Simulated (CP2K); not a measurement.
# C3H5FGe (SMILES FC1=C[CH]1[GeH3]) at GFN1-xTB

Wanted: a single-point energy of C3H5FGe. 

The results are computed with CP2K 2026.2.

4 further runs of the same task are left out: 2 that didn't finish, 2 set aside as unsound or not needed.

### Step 1. The system as given

The species is C3H5FGe (10 atoms), meant as a singlet with charge 0. SMILES: `FC1=C[CH]1[GeH3]`. Geometry: relaxed at PBE0-D4/def2-TZVP.

Bond lengths: F1–C2 1.305 Å, C2–C3 1.278 Å, C2–C4 1.464 Å, C3–C4 1.562 Å, C4–Ge5 1.962 Å, C3–H6 1.074 Å, C4–H7 1.095 Å, Ge5–H8 1.539 Å, Ge5–H9 1.540 Å, Ge5–H10 1.540 Å. Some angles: F1–C2–C3 148.7°, F1–C2–C4 142.3°, C3–C2–C4 69.0°, C2–C3–C4 61.1°, C2–C4–C3 49.8°, C2–C4–Ge5 122.6°, C3–C4–Ge5 120.9°, C2–C3–H6 155.1°, C4–C3–H6 143.7°, C2–C4–H7 117.7°.

### Step 2. A single-point energy at GFN1-xTB

The input, run.inp:

```
&GLOBAL
   PROJECT run
   RUN_TYPE ENERGY
   PRINT_LEVEL MEDIUM
&END GLOBAL

&FORCE_EVAL
   METHOD Quickstep
   &DFT
      CHARGE 0
      MULTIPLICITY 1
      &QS
         METHOD XTB
         EPS_DEFAULT 1.0E-10
         &XTB
            GFN_TYPE TBLITE
            &TBLITE
               METHOD GFN1
            &END TBLITE
            CHECK_ATOMIC_CHARGES F
         &END XTB
      &END QS
      &POISSON
         PERIODIC NONE
         POISSON_SOLVER ANALYTIC
      &END POISSON
      &SCF
         SCF_GUESS ATOMIC
         EPS_SCF 1.0E-06
         MAX_SCF 150
         ADDED_MOS 2
         &DIAGONALIZATION
            ALGORITHM STANDARD
         &END DIAGONALIZATION
         &MIXING
            METHOD DIRECT_P_MIXING
            ALPHA 0.4
         &END MIXING
         &SMEAR ON
            METHOD FERMI_DIRAC
            ELECTRONIC_TEMPERATURE [K] 300
         &END SMEAR
      &END SCF
      &PRINT
         &MOMENTS
            PERIODIC F
            REFERENCE COM
            MAX_MOMENT 1
         &END MOMENTS
         &MO ON
            ENERGIES T
            OCCUPATION_NUMBERS T
            NDIGITS 6
            &EACH
               QS_SCF 0
            &END EACH
            ADD_LAST NUMERIC
         &END MO
         &HIRSHFELD OFF
         &END HIRSHFELD
      &END PRINT
   &END DFT
   &SUBSYS
      &CELL
         ABC [angstrom] 12.8 14.6 12.9
         PERIODIC NONE
      &END CELL
      &COORD
         F     -1.457900    -1.607500     1.558500
         C     -0.617800    -1.313700     0.604300
         C      0.462800    -1.586100    -0.020400
         C     -0.367000    -0.337800    -0.458200
         Ge     0.276900     1.479000    -0.094600
         H      1.359200    -2.142900    -0.219500
         H     -0.947900    -0.429600    -1.381300
         H      1.029300     1.470500     1.248000
         H     -0.890500     2.481100    -0.023600
         H      1.235900     1.935900    -1.210200
      &END COORD
      &TOPOLOGY
         &CENTER_COORDINATES
         &END CENTER_COORDINATES
      &END TOPOLOGY
   &END SUBSYS
&END FORCE_EVAL
```

On the command line:

```sh
$ OMP_NUM_THREADS=1 cp2k.psmp -i run.inp > run.out 2>&1
```

Output:

```text
CP2K| version string:                                       CP2K version 2026.2
[...]
 GLOBAL| Method name                                                        CP2K
[...]
 GLOBAL| Run type                                                         ENERGY
[...]
                             - Atoms:                                         10
[...]
                             - Spherical basis functions:                     35
[...]
 Number of electrons:                                                         28
[...]
  *** SCF run converged in   122 steps ***
[...]
  Fermi energy:                                                -0.29812790151034
[...]
 TB_DIPOLE| Moment [Debye]          0.75103381      -0.58883895      -0.88305839
 TB_DIPOLE| Derivative [a.u.]       0.00000000       0.00000000       0.00000000
[...]
 ENERGY| Total FORCE_EVAL ( QS ) energy [hartree]            -15.720886646012161
[...]
```

Run time: 1.4 s. Hardware: 1 thread of Intel Xeon Platinum 8259CL at 2.50GHz (Skylake/Cascade Lake), shared host; peak memory 0.19 GiB.

### Step 3. Results

At GFN1-xTB:

| quantity | value |
| --- | --- |
| total energy | -15.72089 Eh |
| dipole moment (from atomic charges alone) | 1.30 D |
| HOMO energy | -11.62 eV |
| LUMO energy | -7.22 eV |
| HOMO–LUMO gap | 4.41 eV |

What this shows: The dipole comes from point charges on the atoms alone, without atomic dipoles, so it is partial.
